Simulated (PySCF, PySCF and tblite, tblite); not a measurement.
# C6H11F3: conformers and averaged spectra

Which conformers does C6H11F3 (`CC(C)CCC(F)(F)F`) populate, and what do their averaged NMR parameters look like?

Programs: PySCF 2.14.0 with density-fitted response routines of our own, and tblite 0.8.0. All values are computed, except where a source is named. Atoms count from 0 throughout.

## (1) The molecule as given

20 atoms, charge 0, multiplicity 1; geometry from: MMFF94s geometry.

Bonds of the start (Å): C0–C1 1.54, C0–H10 1.10, C0–H11 1.09, C0–H9 1.08, C1–C2 1.53, C1–C3 1.54, C1–H12 1.12, C2–H13 1.10, C2–H14 1.10, C2–H15 1.09, C3–C4 1.54, C3–H16 1.10, C3–H17 1.09, C4–C5 1.52, C4–H18 1.09, C4–H19 1.09, C5–F6 1.35, C5–F7 1.34, C5–F8 1.35.

## (2) GFN2-xTB relaxation, conformer 1

What the job is given:

```
{"job": {"xc": "GFN2-xTB", "basis": "xTB", "kind": "relax"}, "charge": 0, "multiplicity": 1}
C      1.675600    -1.107200    -0.216200
C      1.069000     0.255100     0.163800
C      1.951000     1.372400    -0.391800
C     -0.379900     0.425100    -0.317500
C     -1.352100    -0.580500     0.335400
C     -2.788600    -0.302900    -0.079900
F     -3.176900     0.931500     0.309100
F     -3.612200    -1.194800     0.496400
F     -2.936300    -0.390700    -1.414100
H      2.715800    -1.167400     0.084500
H      1.140700    -1.928100     0.280400
H      1.606100    -1.270200    -1.295200
H      1.087900     0.333900     1.277800
H      1.561900     2.354800    -0.094100
H      1.962500     1.353900    -1.487800
H      2.968900     1.296800    -0.018800
H     -0.712500     1.439200    -0.069500
H     -0.421600     0.314400    -1.401300
H     -1.272400    -0.525100     1.425800
H     -1.092000    -1.599400     0.035300
```

Command:

```sh
$ OMP_NUM_THREADS=1 python ens_run.py task.json out
```

This one command runs the whole study; its stages follow in the order run.

Output:

```text
step      E/eV     max force
  0    -889.29081    0.804
  1    -889.32545    0.406
  2    -889.34027    0.207
  3    -889.34416    0.088
  4    -889.34502    0.058
  5    -889.34561    0.056
  6    -889.34617    0.069
  7    -889.34655    0.047
  8    -889.34683    0.039
  9    -889.34683    0.039
 10    -889.34695    0.027
 11    -889.34720    0.023
 12    -889.34725    0.022
 13    -889.34748    0.026
 14    -889.34761    0.028
 15    -889.34777    0.024
 16    -889.34787    0.018
 17    -889.34794    0.014
 18    -889.34797    0.012
 19    -889.34799    0.011
 20    -889.34801    0.010
 21    -889.34802    0.008
 22    -889.34804    0.011
 23    -889.34805    0.013
 24    -889.34808    0.011
 25    -889.34810    0.013
 26    -889.34813    0.013
 27    -889.34815    0.011
 28    -889.34817    0.010
 29    -889.34819    0.010
 30    -889.34821    0.009
 31    -889.34823    0.009
 32    -889.34824    0.009
 33    -889.34825    0.008
 34    -889.34825    0.007
 35    -889.34826    0.008
 36    -889.34827    0.008
 37    -889.34828    0.005
 38    -889.34828    0.004
 39    -889.34828    0.004
 40    -889.34829    0.004
 41    -889.34829    0.004
```

Wall time 0.29 s (1 thread of AMD EPYC 7B13, shared host).

Relaxing gained 0.057 eV and moved the atoms by 0.02 Å on average (rms).

**GFN2-xTB relaxation, conformer 2**

What the job is given:

```
{"job": {"xc": "GFN2-xTB", "basis": "xTB", "kind": "relax"}, "charge": 0, "multiplicity": 1}
C     -1.737500    -0.994700     0.567600
C     -1.101900    -0.295100    -0.639700
C     -1.571800     1.142700    -0.735300
C      0.439300    -0.397000    -0.615900
C      1.124200     0.269200     0.591300
C      2.626100     0.116200     0.519400
F      3.138700     0.680100    -0.600300
F      3.000600    -1.178300     0.544800
F      3.217600     0.716900     1.583500
H     -1.535700    -0.471000     1.510700
H     -2.837700    -1.024100     0.448100
H     -1.396100    -2.027100     0.663200
H     -1.441100    -0.823900    -1.522600
H     -1.358400     1.718000     0.165700
H     -2.668200     1.185300    -0.892500
H     -1.111200     1.654300    -1.574200
H      0.718100    -1.463200    -0.620300
H      0.831100     0.022200    -1.537100
H      0.768600    -0.160300     1.529500
H      0.890300     1.340400     0.611300
```

Output:

```text
step      E/eV     max force
  0    -889.27124    0.862
  1    -889.31157    0.353
  2    -889.32112    0.224
  3    -889.32493    0.105
  4    -889.32615    0.072
  5    -889.32693    0.057
  6    -889.32761    0.050
  7    -889.32814    0.042
  8    -889.32843    0.037
  9    -889.32843    0.037
 10    -889.32852    0.028
 11    -889.32868    0.022
 12    -889.32875    0.023
 13    -889.32891    0.035
 14    -889.32902    0.035
 15    -889.32916    0.028
 16    -889.32928    0.028
 17    -889.32938    0.025
 18    -889.32944    0.020
 19    -889.32948    0.013
 20    -889.32951    0.011
 21    -889.32953    0.009
 22    -889.32955    0.009
 23    -889.32956    0.009
 24    -889.32958    0.008
 25    -889.32959    0.010
 26    -889.32961    0.012
 27    -889.32963    0.012
 28    -889.32965    0.012
 29    -889.32967    0.013
 30    -889.32969    0.008
 31    -889.32971    0.008
 32    -889.32972    0.008
 33    -889.32973    0.010
 34    -889.32974    0.010
 35    -889.32976    0.009
 36    -889.32977    0.009
 37    -889.32978    0.007
 38    -889.32978    0.005
 39    -889.32979    0.004
```

It took 0.25 s on 1 thread of AMD EPYC 7B13, shared host.

Relaxing gained 0.059 eV and moved the atoms by 0.02 Å on average (rms).

## (3) GFN2-xTB relaxation, conformer 3

What the job is given:

```
{"job": {"xc": "GFN2-xTB", "basis": "xTB", "kind": "relax"}, "charge": 0, "multiplicity": 1}
C     -0.937000     0.267200    -1.515700
C     -0.685700     0.579700    -0.050000
C     -1.969800     1.026100     0.637200
C     -0.100600    -0.626200     0.707500
C      1.214300    -1.207300     0.183900
C      2.372500    -0.235700     0.195000
F      2.197000     0.794100    -0.662100
F      3.524500    -0.860100    -0.161100
F      2.574600     0.272800     1.433100
H     -1.424100     1.123700    -2.004600
H     -0.018800     0.059400    -2.053900
H     -1.611400    -0.598200    -1.626600
H      0.019800     1.412900     0.029800
H     -1.798400     1.287800     1.680500
H     -2.744400     0.252300     0.603300
H     -2.388600     1.917700     0.148600
H      0.050300    -0.352200     1.770800
H     -0.843100    -1.448700     0.719100
H      1.075100    -1.582600    -0.835100
H      1.488400    -2.072100     0.797300
```

Output:

```text
step      E/eV     max force
  0    -889.25463    0.792
  1    -889.29191    0.386
  2    -889.30279    0.234
  3    -889.30724    0.124
  4    -889.30885    0.090
  5    -889.30996    0.087
  6    -889.31119    0.075
  7    -889.31219    0.076
  8    -889.31290    0.070
  9    -889.31340    0.049
 10    -889.31381    0.047
 11    -889.31416    0.049
 12    -889.31452    0.061
 13    -889.31495    0.056
 14    -889.31550    0.075
 15    -889.31607    0.071
 16    -889.31652    0.050
 17    -889.31686    0.041
 18    -889.31718    0.052
 19    -889.31752    0.063
 20    -889.31787    0.050
 21    -889.31818    0.053
 22    -889.31848    0.053
 23    -889.31880    0.050
 24    -889.31914    0.056
 25    -889.31942    0.036
 26    -889.31942    0.036
 27    -889.31953    0.029
 28    -889.31974    0.021
 29    -889.31979    0.020
 30    -889.31993    0.020
 31    -889.31999    0.022
 32    -889.32007    0.020
 33    -889.32013    0.018
 34    -889.32018    0.017
 35    -889.32024    0.023
 36    -889.32030    0.025
 37    -889.32036    0.020
 38    -889.32042    0.016
 39    -889.32047    0.014
 40    -889.32051    0.014
 41    -889.32056    0.015
 42    -889.32061    0.017
 43    -889.32066    0.015
 44    -889.32071    0.015
 45    -889.32077    0.016
 46    -889.32082    0.018
 47    -889.32087    0.017
 48    -889.32093    0.017
 49    -889.32099    0.017
 50    -889.32106    0.020
 51    -889.32113    0.017
 52    -889.32117    0.014
 53    -889.32119    0.015
 54    -889.32122    0.012
 55    -889.32124    0.011
 56    -889.32126    0.008
 57    -889.32128    0.009
 58    -889.32129    0.010
 59    -889.32132    0.012
 60    -889.32134    0.012
 61    -889.32135    0.010
 62    -889.32137    0.009
 63    -889.32138    0.008
 64    -889.32140    0.008
 65    -889.32141    0.006
 66    -889.32142    0.008
 67    -889.32143    0.008
 68    -889.32144    0.008
 69    -889.32145    0.008
 70    -889.32146    0.009
 71    -889.32147    0.009
 72    -889.32148    0.007
 73    -889.32148    0.006
 74    -889.32149    0.005
 75    -889.32149    0.005
 76    -889.32150    0.007
 77    -889.32151    0.007
 78    -889.32152    0.007
 79    -889.32153    0.006
 80    -889.32154    0.006
 81    -889.32154    0.007
 82    -889.32156    0.008
 83    -889.32157    0.007
 84    -889.32158    0.007
 85    -889.32158    0.006
 86    -889.32159    0.007
 87    -889.32160    0.007
 88    -889.32161    0.007
 89    -889.32162    0.007
 90    -889.32162    0.008
 91    -889.32164    0.009
 92    -889.32165    0.009
 93    -889.32166    0.008
 94    -889.32167    0.006
 95    -889.32167    0.005
 96    -889.32168    0.004
 97    -889.32168    0.004
 98    -889.32169    0.004
 99    -889.32169    0.005
100    -889.32169    0.004
101    -889.32170    0.004
```

Wall time 0.67 s (1 thread of AMD EPYC 7B13, shared host).

The energy fell by 0.067 eV, and the atoms moved 0.08 Å (root mean square).

GFN2-xTB relaxation, conformer 4:

What the job is given:

```
{"job": {"xc": "GFN2-xTB", "basis": "xTB", "kind": "relax"}, "charge": 0, "multiplicity": 1}
C     -0.998400    -1.461700     0.091100
C     -0.774600    -0.046500    -0.471900
C     -2.116600     0.593700    -0.756800
C      0.033800     0.827400     0.515000
C      1.536000     0.910600     0.236900
C      2.296000    -0.390800     0.312500
F      1.958900    -1.237500    -0.677300
F      2.101400    -1.002700     1.501400
F      3.634300    -0.162600     0.202600
H     -1.609900    -1.428700     1.013500
H     -1.548000    -2.075900    -0.639100
H     -0.073300    -1.972200     0.326900
H     -0.232800    -0.130200    -1.402100
H     -1.988100     1.584000    -1.217500
H     -2.721000     0.729200     0.155400
H     -2.707500    -0.013000    -1.448200
H     -0.347500     1.851800     0.500500
H     -0.116500     0.465300     1.552900
H      1.977800     1.619800     0.951300
H      1.690900     1.350500    -0.759100
```

Output:

```text
step      E/eV     max force
  0    -889.18005    0.894
  1    -889.23284    0.408
  2    -889.24578    0.233
  3    -889.25083    0.125
  4    -889.25250    0.090
  5    -889.25343    0.086
  6    -889.25442    0.070
  7    -889.25527    0.076
  8    -889.25591    0.069
  9    -889.25642    0.062
 10    -889.25691    0.062
 11    -889.25736    0.055
 12    -889.25775    0.063
 13    -889.25816    0.057
 14    -889.25868    0.060
 15    -889.25928    0.066
 16    -889.25985    0.053
 17    -889.26030    0.048
 18    -889.26068    0.039
 19    -889.26068    0.039
 20    -889.26087    0.032
 21    -889.26119    0.032
 22    -889.26131    0.028
 23    -889.26151    0.035
 24    -889.26165    0.034
 25    -889.26179    0.022
 26    -889.26188    0.026
 27    -889.26197    0.027
 28    -889.26205    0.022
 29    -889.26213    0.019
 30    -889.26220    0.017
 31    -889.26227    0.017
 32    -889.26233    0.021
 33    -889.26241    0.026
 34    -889.26248    0.024
 35    -889.26256    0.019
 36    -889.26264    0.020
 37    -889.26274    0.022
 38    -889.26282    0.018
 39    -889.26288    0.017
 40    -889.26293    0.013
 41    -889.26297    0.015
 42    -889.26300    0.012
 43    -889.26302    0.011
 44    -889.26304    0.009
 45    -889.26305    0.008
 46    -889.26307    0.010
 47    -889.26308    0.007
 48    -889.26309    0.009
 49    -889.26310    0.008
 50    -889.26310    0.007
 51    -889.26311    0.005
 52    -889.26312    0.006
 53    -889.26312    0.006
 54    -889.26313    0.007
 55    -889.26314    0.007
 56    -889.26315    0.006
 57    -889.26315    0.005
 58    -889.26316    0.006
 59    -889.26316    0.008
 60    -889.26317    0.009
 61    -889.26318    0.005
 62    -889.26319    0.005
 63    -889.26319    0.005
 64    -889.26319    0.006
 65    -889.26320    0.007
 66    -889.26320    0.006
 67    -889.26321    0.005
 68    -889.26321    0.006
 69    -889.26322    0.007
 70    -889.26323    0.006
 71    -889.26323    0.006
 72    -889.26323    0.007
 73    -889.26324    0.006
 74    -889.26324    0.005
 75    -889.26325    0.004
```

It took 0.53 s on 1 thread of AMD EPYC 7B13, shared host.

Gain 0.083 eV; displacement 0.06 Å root mean square.

(Part 1 of 3 ends here.)
